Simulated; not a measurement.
# Sn2Te3: one candidate structure

Aim: relax Sn2Te3 from this start, A-type sesquioxide type (P-3m1, No. 164), and see where it ends.

Program: an electronic-structure code. Level of theory: DFT PBE, scalar-relativistic, plane waves, PAW. These are calculated values, not measurements.

## 1. The system as given

It takes space group P-3m1 (No. 164, trigonal). The conventional cell has a = 4.776 Å, b = 4.776 Å, c = 7.431 Å, α = 90.00°, β = 90.00°, γ = 120.00°. Sn (site symmetry 3m) has 7 Te at 2.88 to 3.30 Å as nearest neighbours. Te (site symmetry -3m) has 6 Sn at 3.30 Å as nearest neighbours. Te (site symmetry 3m) is surrounded by 4 Sn at 2.88 to 2.97 Å.

As a file:

```
CELL_PARAMETERS angstrom
4.77607 0.00000 0.00000
-2.38803 4.13619 0.00000
0.00000 0.00000 7.43078
ATOMIC_POSITIONS crystal
Sn 0.33333 0.66667 0.24500
Sn 0.66667 0.33333 0.75500
Te 0.00000 0.00000 0.00000
Te 0.33333 0.66667 0.64500
Te 0.66667 0.33333 0.35500
```

## 2. Probe: one point at the start

input.yaml

```yaml
crystal:
  lattice:
    - [4.7760654197, 0.0, 0.0]
    - [-2.3880327099, 4.1361939836, 0.0]
    - [0.0, 0.0, 7.4307819855]
  atoms:
    - { symbol: Sn, position: [0.3333333333, 0.6666666667, 0.245] }
    - { symbol: Sn, position: [0.6666666667, 0.3333333333, 0.755] }
    - { symbol: Te, position: [0.0, 0.0, 0.0] }
    - { symbol: Te, position: [0.3333333333, 0.6666666667, 0.645] }
    - { symbol: Te, position: [0.6666666667, 0.3333333333, 0.355] }
basis:
  ecutwfc: 420
kpoints:
  mp_grid: { grid: [6, 6, 4] }
hamiltonian:
  xc: pbe
scf:
  occupations: { method: gaussian, width: 0.1 }
  lower_state_search: "off"
output:
  forces: true
  stress: true
  eigenvalues: true
```

Launch:

```console
$ dft run input.yaml --threads 1 --pin off --max-ram 2560MiB --backend cpu --events-out ev --progress --plain --runs-dir out
```

The program printed, shortened:

```text
[...]
SCF converged after 7 iterations
Free energy (F): -32987.492149 eV
[...]
E sigma→0 (E₀):  -32987.482610 eV
Entropy (-TS):   -0.019078 eV (-3.816 meV/atom)
Fermi energy:    10.160792 eV
[...]
--- Forces (eV/Å), atoms counted from 1 ---
  atom   1  Sn     0.00000000     0.00000000    -1.47077787
  atom   2  Sn    -0.00000000    -0.00000000     1.47077787
  atom   3  Te    -0.00000000     0.00000000     0.00000000
  atom   4  Te    -0.00000000    -0.00000000     0.18409254
  atom   5  Te     0.00000000     0.00000000    -0.18409254
[...]
--- Stress (GPa, compression-positive) ---
        8.727032       0.000000       0.000000
        0.000000       8.727032       0.000000
        0.000000       0.000000       8.940702
  P = ⅓ Tr σ = 8.7983 GPa (87.983 kbar)
--- Band table (eV; the first three rows and the last of 24) ---
[...]
```

Wall time 4.7 s (1 thread of Intel Xeon 6975P-C (Granite Rapids), shared host); peak memory 0.49 GiB.

Read-out: pressure 8.8 GPa, largest force 1.47 eV/Å, gap on this mesh none (metal). With stress or forces this large, a rough relaxation on a coarse mesh goes ahead of the careful one.

## 3. A loose first relaxation

Changes to input.yaml since step 2:

```diff
@@ -24 +24,6 @@
   eigenvalues: true
+relax:
+  adjacent_minimum: "off"
+  f_tol: 0.04
+  max_steps: 70
+  cell: { stress_tol: 0.4 }
```

Launch:

```console
$ dft run input.yaml --threads 1 --pin off --max-ram 2560MiB --backend cpu --events-out ev --progress --plain --runs-dir out
```

The program printed:

```text
Warning: RAYON_NUM_THREADS=1 ignored (pool sized by the plan → 1); use --threads N
Engine: dft, x86_64-unknown-linux-gnu
Pseudopotentials: kind: paw
Pseudopotential: Sn, paw, valence charge 14, recommended cutoff 420 eV (normal), Sn.paw
Pseudopotential: Te, paw, valence charge 16, recommended cutoff 420 eV (normal), Te.paw
Functional definition: PBE
  parameter kappa = 0.804
  parameter beta = 0.06672455060314922
  exchange = pbe_x(kappa = kappa, mu = beta*pi^2/3)
  correlation = pbe_c(beta = beta)
Crystal: 5 atoms, lattice volume = 146.793 Å³
Basis set: ecut = 420 eV, 2827 PW (Γ), exchange–correlation on 64×64×100 points (8 copies of the dense FFT grid, shifted against one another)
Bands: 46, of which v1, the nominal top of the filled ones, is band 38 counted from 1 (37 counted from 0)
Symmetry: 12 space group operations
Space group: P-3m1 (ITA 164), of the structure as read, at distance tolerance 5.3e-5 Å
k-points: 24 of 144
Non-local potential: Sn, projectors of the file, l = 0: 2, l = 1: 2, l = 2: 2, l = 3: 2
Non-local potential: Te, projectors of the file, l = 0: 2, l = 1: 2, l = 2: 2, l = 3: 2
PAW form: soft (Blöchl's): semilocal exchange-correlation on the pseudo side does not see the compensation charge
PAW one-centre angular grid: Sn, 590 points (default); XC on 64 Gauss nodes
PAW one-centre angular grid: Te, 590 points (default); XC on 64 Gauss nodes
Initial density: superposition of atomic densities (neutral atoms: chi_scale 0, normalization atom), corrected by the library's trained network
Initial wavefunctions: pseudopotential atomic-orbital guess
Functional: x = pbe(κ = 0.804, μ = 0.2195149727645171), c = pbe(β = 0.06672455060314922)
SCF iter   1: F=—  HF=-32987.501315 eV  |F-HF|=—  |Δ(HF+E_count)|=         —  Δρ=2.79e-3  dr2=5.49e-2  ethr=1.77e-3  ⟨swp⟩=8.0  Hψ=4685  notcnv=0  defer=6
preconditioner: auto → LDOS  [metal: Δε(μ)=0.055 eV  Ē_g=8.514 eV  σ=0.100 eV  W_gap=0.30  n_scr=34 (ndim 8)  ℏωp=15.6 eV  f_vac=0.030  D(μ)=3.89/eV (n_scr^D=22)  β→1.0]
SCF iter   2: F=—  HF=-32987.493443 eV  |F-HF|=—  |Δ(HF+E_count)|=   7.87e-3  Δρ=1.40e-3  dr2=4.41e-3  ethr=7.23e-5  ⟨swp⟩=3.0  Hψ=2259  notcnv=0  defer=16
SCF iter   3: F=—  HF=-32987.492943 eV  |F-HF|=—  |Δ(HF+E_count)|=   5.01e-4  Δρ=9.40e-4  dr2=2.85e-3  ethr=5.81e-6  ⟨swp⟩=2.0  Hψ=1977  notcnv=0  defer=16
SCF iter   4: F=—  HF=-32987.492195 eV  |F-HF|=—  |Δ(HF+E_count)|=   7.48e-4  Δρ=2.07e-4  dr2=8.43e-5  ethr=3.75e-6  ⟨swp⟩=2.0  Hψ=1974  notcnv=0  defer=16
SCF iter   5: F=—  HF=-32987.492151 eV  |F-HF|=—  |Δ(HF+E_count)|=   4.40e-5  Δρ=6.28e-5  dr2=1.62e-5  ethr=1.11e-7  ⟨swp⟩=2.0  Hψ=1978  notcnv=0  defer=16
SCF iter   6: F=—  HF=-32987.492149 eV  |F-HF|=—  |Δ(HF+E_count)|=   1.75e-6  Δρ=1.66e-5  dr2=5.94e-7  ethr=2.14e-8  ⟨swp⟩=2.9  Hψ=1840  notcnv=0  defer=16
SCF iter   7: F=-32987.492149 eV  HF=-32987.492149 eV  |F-HF|=3.36e-8  |Δ(HF+E_count)|=   2.78e-7  Δρ=5.75e-6  dr2=5.11e-8  ethr=1.32e-10  ⟨swp⟩=11.5  Hψ=5317  notcnv=0
SCF 1 converged in 7 iterations: F = -32987.492149 eV  dr2 = 5.11e-8
relax step   1: F+E_penalty+E_count = -32987.49214904 eV  Δ(F+E_penalty+E_count) = +0.000e0 eV  max|allowed force component| = 1.471e0 eV/Å  Δτ_max = 0.0000 Å  P = +8.798 GPa  Ω = 146.793 Å³  (7 SCF iters, dr2 threshold 1.00e-7 eV, accepted)
Crystal: 5 atoms, lattice volume = 164.826 Å³
Basis set: ecut = 420 eV, 3199 PW (Γ), exchange–correlation on 64×64×100 points (8 copies of the dense FFT grid, shifted against one another)
Initial density: handed on by an earlier stage of this run
Initial wavefunctions: those handed on with the density
iter 1 solved again at ethr=1.16e-4 eV; its pass at ethr=3.10e-3 eV (dr2=8.81e-2 eV) is discarded
SCF iter   1: F=—  HF=-32988.293364 eV  |F-HF|=—  |Δ(HF+E_count)|=         —  Δρ=5.55e-3  dr2=8.83e-2  ethr=1.16e-4  ⟨swp⟩=1.9  Hψ=6021  notcnv=0
preconditioner: auto → LDOS  [metal: Δε(μ)=0.001 eV  Ē_g=7.915 eV  σ=0.100 eV  W_gap=0.01  n_scr=34 (ndim 8)  ℏωp=14.7 eV  f_vac=0.056  D(μ)=4.75/eV (n_scr^D=34)  β→1.0]
SCF iter   2: F=—  HF=-32988.284414 eV  |F-HF|=—  |Δ(HF+E_count)|=   8.95e-3  Δρ=2.56e-3  dr2=2.52e-2  ethr=1.16e-4  ⟨swp⟩=2.0  Hψ=1827  notcnv=0
SCF iter   3: F=—  HF=-32988.282097 eV  |F-HF|=—  |Δ(HF+E_count)|=   2.32e-3  Δρ=1.86e-3  dr2=8.09e-3  ethr=3.32e-5  ⟨swp⟩=2.0  Hψ=1828  notcnv=0
SCF iter   4: F=—  HF=-32988.279328 eV  |F-HF|=—  |Δ(HF+E_count)|=   2.77e-3  Δρ=2.45e-4  dr2=3.91e-4  ethr=1.06e-5  ⟨swp⟩=2.0  Hψ=1634  notcnv=0
SCF iter   5: F=—  HF=-32988.279309 eV  |F-HF|=—  |Δ(HF+E_count)|=   1.90e-5  Δρ=8.50e-5  dr2=2.03e-5  ethr=5.15e-7  ⟨swp⟩=2.0  Hψ=1198  notcnv=0
SCF iter   6: F=—  HF=-32988.279305 eV  |F-HF|=—  |Δ(HF+E_count)|=   3.82e-6  Δρ=3.02e-5  dr2=2.82e-6  ethr=2.67e-8  ⟨swp⟩=2.0  Hψ=1917  notcnv=0
SCF iter   7: F=-32988.279305 eV  HF=-32988.279305 eV  |F-HF|=9.19e-8  |Δ(HF+E_count)|=   2.03e-7  Δρ=9.39e-6  dr2=2.07e-7  ethr=6.58e-10  ⟨swp⟩=7.7  Hψ=4827  notcnv=0
SCF 2 converged in 7 iterations: F = -32988.279305 eV  dr2 = 2.07e-7
relax step   2: F+E_penalty+E_count = -32988.27930479 eV  Δ(F+E_penalty+E_count) = -7.872e-1 eV  max|allowed force component| = 2.972e-1 eV/Å  Δτ_max = 0.1990 Å  P = +0.677 GPa  Ω = 164.826 Å³  energy of the carried Pulay correction = -3.853e-3 eV  (7 SCF iters, dr2 threshold 5.00e-7 eV, accepted)
Crystal: 5 atoms, lattice volume = 167.796 Å³
Basis set: ecut = 420 eV, 3285 PW (Γ), exchange–correlation on 64×64×100 points (8 copies of the dense FFT grid, shifted against one another)
iter 1 solved again at ethr=6.06e-6 eV; its pass at ethr=3.10e-3 eV (dr2=4.60e-3 eV) is discarded
SCF iter   1: F=—  HF=-32988.395993 eV  |F-HF|=—  |Δ(HF+E_count)|=         —  Δρ=1.54e-3  dr2=4.56e-3  ethr=6.06e-6  ⟨swp⟩=1.5  Hψ=6257  notcnv=0
preconditioner: auto → LDOS  [metal: Δε(μ)=0.027 eV  Ē_g=7.833 eV  σ=0.100 eV  W_gap=0.15  n_scr=36 (ndim 8)  ℏωp=14.6 eV  f_vac=0.050  D(μ)=4.15/eV (n_scr^D=22)  β→1.0]
SCF iter   2: F=—  HF=-32988.395651 eV  |F-HF|=—  |Δ(HF+E_count)|=   3.42e-4  Δρ=4.78e-4  dr2=4.54e-4  ethr=6.00e-6  ⟨swp⟩=2.0  Hψ=1659  notcnv=0
SCF iter   3: F=—  HF=-32988.395693 eV  |F-HF|=—  |Δ(HF+E_count)|=   4.17e-5  Δρ=3.78e-4  dr2=3.75e-4  ethr=5.97e-7  ⟨swp⟩=2.0  Hψ=2025  notcnv=0
SCF iter   4: F=—  HF=-32988.395580 eV  |F-HF|=—  |Δ(HF+E_count)|=   1.13e-4  Δρ=7.30e-5  dr2=1.31e-5  ethr=4.94e-7  ⟨swp⟩=2.0  Hψ=1915  notcnv=0
SCF iter   5: F=-32988.395579 eV  HF=-32988.395579 eV  |F-HF|=3.24e-7  |Δ(HF+E_count)|=   1.06e-6  Δρ=1.42e-5  dr2=4.93e-7  ethr=6.58e-10  ⟨swp⟩=6.1  Hψ=5854  notcnv=0
SCF 3 converged in 5 iterations: F = -32988.395579 eV  dr2 = 4.93e-7
relax step   3: F+E_penalty+E_count = -32988.39557859 eV  Δ(F+E_penalty+E_count) = -1.163e-1 eV  max|allowed force component| = 1.723e-1 eV/Å  Δτ_max = 0.0547 Å  P = -0.277 GPa  Ω = 167.796 Å³  energy of the carried Pulay correction = -4.445e-3 eV  (5 SCF iters, dr2 threshold 5.00e-7 eV, accepted)
[... from here on, the SCF cycles and remarks between the steps are left out ...]
relax step   4: F+E_penalty+E_count = -32988.57542329 eV  Δ(F+E_penalty+E_count) = -1.798e-1 eV  max|allowed force component| = 1.585e-1 eV/Å  Δτ_max = 0.0377 Å  P = -0.694 GPa  Ω = 168.836 Å³  energy of the carried Pulay correction = -4.650e-3 eV  (5 SCF iters, dr2 threshold 5.00e-7 eV, accepted)
relax step   5: F+E_penalty+E_count = -32988.79418407 eV  Δ(F+E_penalty+E_count) = -2.188e-1 eV  max|allowed force component| = 1.732e-1 eV/Å  Δτ_max = 0.0245 Å  P = -0.883 GPa  Ω = 168.238 Å³  energy of the carried Pulay correction = -4.532e-3 eV  (5 SCF iters, dr2 threshold 5.00e-7 eV, accepted)
relax step   6: F+E_penalty+E_count = -32989.02051923 eV  Δ(F+E_penalty+E_count) = -2.263e-1 eV  max|allowed force component| = 1.582e-1 eV/Å  Δτ_max = 0.0608 Å  P = -0.516 GPa  Ω = 163.709 Å³  energy of the carried Pulay correction = -3.627e-3 eV  (6 SCF iters, dr2 threshold 5.00e-7 eV, accepted)
relax step   7: F+E_penalty+E_count = -32989.08885960 eV  Δ(F+E_penalty+E_count) = -6.834e-2 eV  max|allowed force component| = 8.413e-2 eV/Å  Δτ_max = 0.0092 Å  P = +0.237 GPa  Ω = 158.252 Å³  energy of the carried Pulay correction = -2.501e-3 eV  (5 SCF iters, dr2 threshold 5.00e-7 eV, accepted)
relax step   8: F+E_penalty+E_count = -32989.09310526 eV  Δ(F+E_penalty+E_count) = -4.246e-3 eV  max|allowed force component| = 6.515e-2 eV/Å  Δτ_max = 0.0129 Å  P = +0.383 GPa  Ω = 158.817 Å³  energy of the carried Pulay correction = -2.619e-3 eV  (5 SCF iters, dr2 threshold 5.00e-7 eV, accepted)
relax step   9: F+E_penalty+E_count = -32989.09415667 eV  Δ(F+E_penalty+E_count) = -1.051e-3 eV  max|allowed force component| = 3.842e-2 eV/Å  Δτ_max = 0.0049 Å  P = -0.083 GPa  Ω = 160.071 Å³  energy of the carried Pulay correction = -2.881e-3 eV  (5 SCF iters, dr2 threshold 5.00e-7 eV, accepted)
relax step  10: F+E_penalty+E_count = -32989.18887550 eV  Δ(F+E_penalty+E_count) = -9.472e-2 eV  max|allowed force component| = 4.635e-2 eV/Å  Δτ_max = 0.0000 Å  P = +0.831 GPa  Ω = 160.071 Å³  stress off target by 2.53e0 GPa  SCF on the basis re-selected at this cell (its energy is not comparable with the rows above)  (6 SCF iters)
relax step  11: F+E_penalty+E_count = -32989.24189721 eV  Δ(F+E_penalty+E_count) = -5.302e-2 eV  max|allowed force component| = 9.122e-3 eV/Å  Δτ_max = 0.0146 Å  P = +0.497 GPa  Ω = 161.465 Å³  energy of the carried Pulay correction = -2.311e-4 eV  (6 SCF iters, dr2 threshold 5.00e-7 eV, accepted)
relax step  12: F+E_penalty+E_count = -32989.27448737 eV  Δ(F+E_penalty+E_count) = -3.259e-2 eV  max|allowed force component| = 8.004e-2 eV/Å  Δτ_max = 0.0346 Å  P = -0.045 GPa  Ω = 164.204 Å³  energy of the carried Pulay correction = -6.963e-4 eV  (6 SCF iters, dr2 threshold 5.00e-7 eV, accepted)
relax step  13: F+E_penalty+E_count = -32989.27756907 eV  Δ(F+E_penalty+E_count) = -3.082e-3 eV  max|allowed force component| = 2.186e-2 eV/Å  Δτ_max = 0.0108 Å  P = +0.111 GPa  Ω = 163.676 Å³  energy of the carried Pulay correction = -5.874e-4 eV  (5 SCF iters, dr2 threshold 4.00e-7 eV, accepted)
Basis set: ecut = 420 eV, 3231 PW (Γ), exchange–correlation on 60×60×144 points (8 copies of the dense FFT grid, shifted against one another)
iter 1 solved again at ethr=3.70e-7 eV; its pass at ethr=3.10e-3 eV (dr2=2.81e-4 eV) is discarded
SCF iter   1: F=—  HF=-32989.277157 eV  |F-HF|=—  |Δ(HF+E_count)|=         —  Δρ=2.35e-4  dr2=2.63e-6  ethr=3.70e-7  ⟨swp⟩=3.4  Hψ=7468  notcnv=0
preconditioner: auto → LDOS  [metal: Δε(μ)=0.070 eV  Ē_g=8.147 eV  σ=0.100 eV  W_gap=0.38  n_scr=36 (ndim 8)  ℏωp=14.8 eV  f_vac=0.027  D(μ)=2.61/eV (n_scr^D=10)  β→1.0]
SCF iter   2: F=—  HF=-32989.278365 eV  |F-HF|=—  |Δ(HF+E_count)|=   1.21e-3  Δρ=1.20e-5  dr2=2.67e-7  ethr=3.45e-9  ⟨swp⟩=2.1  Hψ=1824  notcnv=0
SCF iter   3: F=—  HF=-32989.278365 eV  |F-HF|=—  |Δ(HF+E_count)|=   6.64e-8  Δρ=8.56e-6  dr2=1.62e-7  ethr=3.51e-10  ⟨swp⟩=2.0  Hψ=1927  notcnv=0
SCF iter   4: F=—  HF=-32989.278365 eV  |F-HF|=—  |Δ(HF+E_count)|=   1.47e-8  Δρ=3.24e-6  dr2=2.13e-8  ethr=2.13e-10  ⟨swp⟩=2.3  Hψ=1784  notcnv=0
SCF iter   5: F=-32989.278365 eV  HF=-32989.278365 eV  |F-HF|=1.20e-9  |Δ(HF+E_count)|=   8.08e-9  Δρ=7.90e-7  dr2=1.40e-9  ethr=4.21e-12  ⟨swp⟩=4.6  Hψ=4966  notcnv=0
SCF 14 converged in 5 iterations: F = -32989.278365 eV  dr2 = 1.40e-9
relax step  14: F+E_penalty+E_count = -32989.27836463 eV  Δ(F+E_penalty+E_count) = -7.956e-4 eV  max|allowed force component| = 2.172e-2 eV/Å  Δτ_max = 0.0000 Å  P = +0.109 GPa  Ω = 163.676 Å³  stress off target by 1.32e-1 GPa  SCF on the basis re-selected at this cell (its energy is not comparable with the rows above)  (5 SCF iters)
basis re-selected at this cell: Δ(F+E_penalty+E_count) = -7.956e-4 eV, ΔP = -0.002 GPa vs the last step (what re-selecting the basis moved, of the pressure what is left beyond the Pulay correction that the steps carried, after the strain that the cell walked since its last selection, with what the two solves' SCF thresholds leave and, on support functions, any second-order correction that the steps lacked; it is no measure of the basis error at this ecutwfc). The dense FFT grid was sized anew with the basis: this SCF ran on 30×30×72 points, the steps before it on 30×30×64, so part of this shift can come from that change (see relax.cell in the input reference). This SCF's stress stands 1.32e-1 GPa from its target on what of the cell is left free (relax.cell.stress_tol is 4.00e-1 GPa) and its largest allowed force component is 2.17e-2 eV/Å (relax.f_tol is 4.00e-2 eV/Å): within both
SCF converged after 5 iterations
Free energy (F): -32989.278365 eV
Harris-Foulkes:  -32989.278365 eV  (|F-HF|=1.20e-9)
Internal energy: -32989.265298 eV  (E = F + TS)
E sigma→0 (E₀):  -32989.271832 eV
Entropy (-TS):   -0.013066 eV (-2.613 meV/atom)
Fermi energy:    8.540522 eV
--- Per-component energies (eV) ---
  E_band       = -1005.790505
  E_kinetic    = 911.619256
  E_local      = -5864.425275  (includes V_loc(G=0)·N_el)
  E_nonlocal   = -995.327608
  E_hartree    = 3647.111701
  E_xc         = -1136.776059
  E_vxc        = -502.674784  (∫ρ·V_xc dr)
  E_paw        = -22258.931930  (= ΣΔE_a)
  E_vpaw       = -1849.205137  (= ΣTr[D̂ρ^β])
  E_aug_tail   = -0.000499  (compensation charges beyond the density's cutoff)
  E_ewald      = -7292.534884
  E_smearing   = -0.013066  (= −TS)
  E_closure    = 0.000000  (closes the sum)
  Σ components = -32989.278365   (vs F -32989.278365, Δ=0.00e0)
--- Forces (eV/Å), atoms counted from 1 ---
  atom   1  Sn    -0.00000000    -0.00000000    -0.00977018
  atom   2  Sn     0.00000000     0.00000000     0.00977018
  atom   3  Te    -0.00000000     0.00000000     0.00000000
  atom   4  Te    -0.00000000    -0.00000000    -0.02171584
  atom   5  Te     0.00000000     0.00000000     0.02171584
  max |Σ_I F_I| component: 6.94e-18 eV/Å
--- Stress (GPa, compression-positive) ---
        0.097845      -0.000000      -0.000000
       -0.000000       0.097845       0.000000
        0.000000       0.000000       0.131857
  P = ⅓ Tr σ = 0.1092 GPa (1.092 kbar)
--- Band table (eV; the first three rows and the last of 24) ---
  k-point 0: bands = ["-28.0538", "-28.0538", "-28.0427", "-28.0427", "-28.0410", "-28.0410", "-28.0405", "-28.0405", "-28.0382", "-28.0295", "-28.0295", "-28.0252", "-28.0252", "-28.0240", "-28.0233", "-12.9448", "-12.9448", "-12.9427", "-12.9427", "-12.9359", "-12.9347", "-12.9298", "-12.9298", "-12.9281", "-12.9281", "-3.7471", "-2.7951", "-2.6493", "1.9932", "3.0322", "7.2574", "7.2574", "7.2889", "7.2889", "7.3743", "7.4894", "7.8394", "7.8394", "9.7793", "9.9162", "10.5085", "10.5085", "11.3290", "11.5637", "11.5637", "14.3471"]
  k-point 1: bands = ["-28.0538", "-28.0538", "-28.0427", "-28.0427", "-28.0410", "-28.0410", "-28.0405", "-28.0405", "-28.0382", "-28.0295", "-28.0295", "-28.0252", "-28.0252", "-28.0240", "-28.0233", "-12.9448", "-12.9448", "-12.9427", "-12.9427", "-12.9359", "-12.9347", "-12.9298", "-12.9298", "-12.9281", "-12.9281", "-3.6823", "-3.1174", "-2.3484", "1.6868", "3.4272", "6.7168", "7.1796", "7.1796", "7.4152", "7.4152", "7.7815", "7.7815", "8.1456", "9.4261", "10.1318", "10.4956", "10.4956", "11.4227", "11.6241", "11.6241", "13.8914"]
  k-point 2: bands = ["-28.0538", "-28.0538", "-28.0427", "-28.0427", "-28.0410", "-28.0410", "-28.0405", "-28.0405", "-28.0382", "-28.0295", "-28.0295", "-28.0252", "-28.0252", "-28.0240", "-28.0233", "-12.9448", "-12.9448", "-12.9427", "-12.9427", "-12.9358", "-12.9348", "-12.9298", "-12.9298", "-12.9281", "-12.9281", "-3.5569", "-3.3573", "-2.1879", "1.4662", "3.7613", "6.3559", "7.1483", "7.1483", "7.5301", "7.5301", "7.6886", "7.6886", "8.6077", "9.0622", "10.2294", "10.4836", "10.4836", "11.5343", "11.6860", "11.6860", "13.5171"]
  k-point 23: bands = ["-28.0530", "-28.0530", "-28.0430", "-28.0430", "-28.0403", "-28.0400", "-28.0400", "-28.0393", "-28.0375", "-28.0304", "-28.0281", "-28.0281", "-28.0249", "-28.0225", "-28.0225", "-12.9515", "-12.9515", "-12.9508", "-12.9441", "-12.9288", "-12.9288", "-12.9260", "-12.9253", "-12.9253", "-12.9251", "-2.1242", "-2.0004", "-2.0004", "1.2548", "1.2548", "4.1945", "4.9526", "4.9526", "5.6504", "5.6777", "5.6777", "6.6144", "9.1311", "9.1311", "11.4308", "11.4308", "11.7087", "12.3124", "13.7799", "13.7799", "15.0639"]
--- Relaxed structure (12 steps of the walk, 12 accepted, 2 SCFs on fresh bases) ---
  F+E_penalty+E_count = -32989.27836463 eV   max|allowed force component| = 2.172e-2 eV/Å   (the final SCF, on the basis selected at the relaxed cell)
  cell:  # Å, volume = 163.6758 Å³
    - [4.346133444523002, 2.6268821717336305e-11, -1.177889692589013e-16]
    - [-2.1730667222842506, 3.7638619711809516, -2.740059050478608e-28]
    - [-1.8326050293323228e-16, -1.0580550070229704e-16, 10.00570875633452]
  atoms:
    - { symbol: Sn, position: [0.3333333333333333, 0.6666666666666669, 0.1945077798585134] }
    - { symbol: Sn, position: [0.6666666666666667, 0.3333333333333335, 0.8054922201414867] }
    - { symbol: Te, position: [-1.4682096170947535e-34, -1.2562269846082523e-34, 1.6925197409065949e-18] }
    - { symbol: Te, position: [0.33333333333333337, 0.6666666666666669, 0.64011819383264] }
    - { symbol: Te, position: [0.6666666666666667, 0.3333333333333335, 0.35988180616736043] }
```

It took 71 s on 1 thread of Intel Xeon 6975P-C (Granite Rapids), shared host; peak memory 0.54 GiB.

Relaxation path:

```
step  energy from step 1 (eV/cell)  largest force component (eV/Å)  pressure (GPa)  volume (Å³)
   1                        0.0000                          1.4708            8.80       146.79
   2                       -0.7872                          0.2972            0.68       164.83
   3                       -0.9034                          0.1723           -0.28       167.80
   4                       -1.0833                          0.1585           -0.69       168.84
   5                       -1.3020                          0.1732           -0.88       168.24
   6                       -1.5284                          0.1582           -0.52       163.71
   7                       -1.5967                          0.0841            0.24       158.25
   8                       -1.6010                          0.0651            0.38       158.82
   9                       -1.6020                          0.0384           -0.08       160.07
  10                       -1.6967                          0.0464            0.83       160.07
  11                       -1.7497                          0.0091            0.50       161.46
  12                       -1.7823                          0.0800           -0.04       164.20
  13                       -1.7854                          0.0219            0.11       163.68
  14                       -1.7862                          0.0217            0.11       163.68
```

Step 1 is the start. Steps 10, 14 each repeat the geometry before them on a plane-wave basis chosen anew, so the energy can jump there without any move.

|  | before | after | change |
| --- | --- | --- | --- |
| a (Å) | 4.776 | 4.346 | -9.0 % |
| b (Å) | 4.776 | 4.346 | -9.0 % |
| c (Å) | 7.431 | 10.006 | +34.7 % |
| volume (Å³/atom) | 29.36 | 32.74 | +11.5 % |
| shortest distance (Å) | 2.876 | 3.006 | +4.5 % |
| space group (0.01 Å) | P-3m1 | P-3m1 | same |

The end holds layers, chains or molecules that no bond joins, and this functional has no dispersion term, so the space between them comes out too large.

The run keeps the 12 symmetry operations of the start, so it could not have lowered the symmetry.

(Part 1 of 2 ends here.)
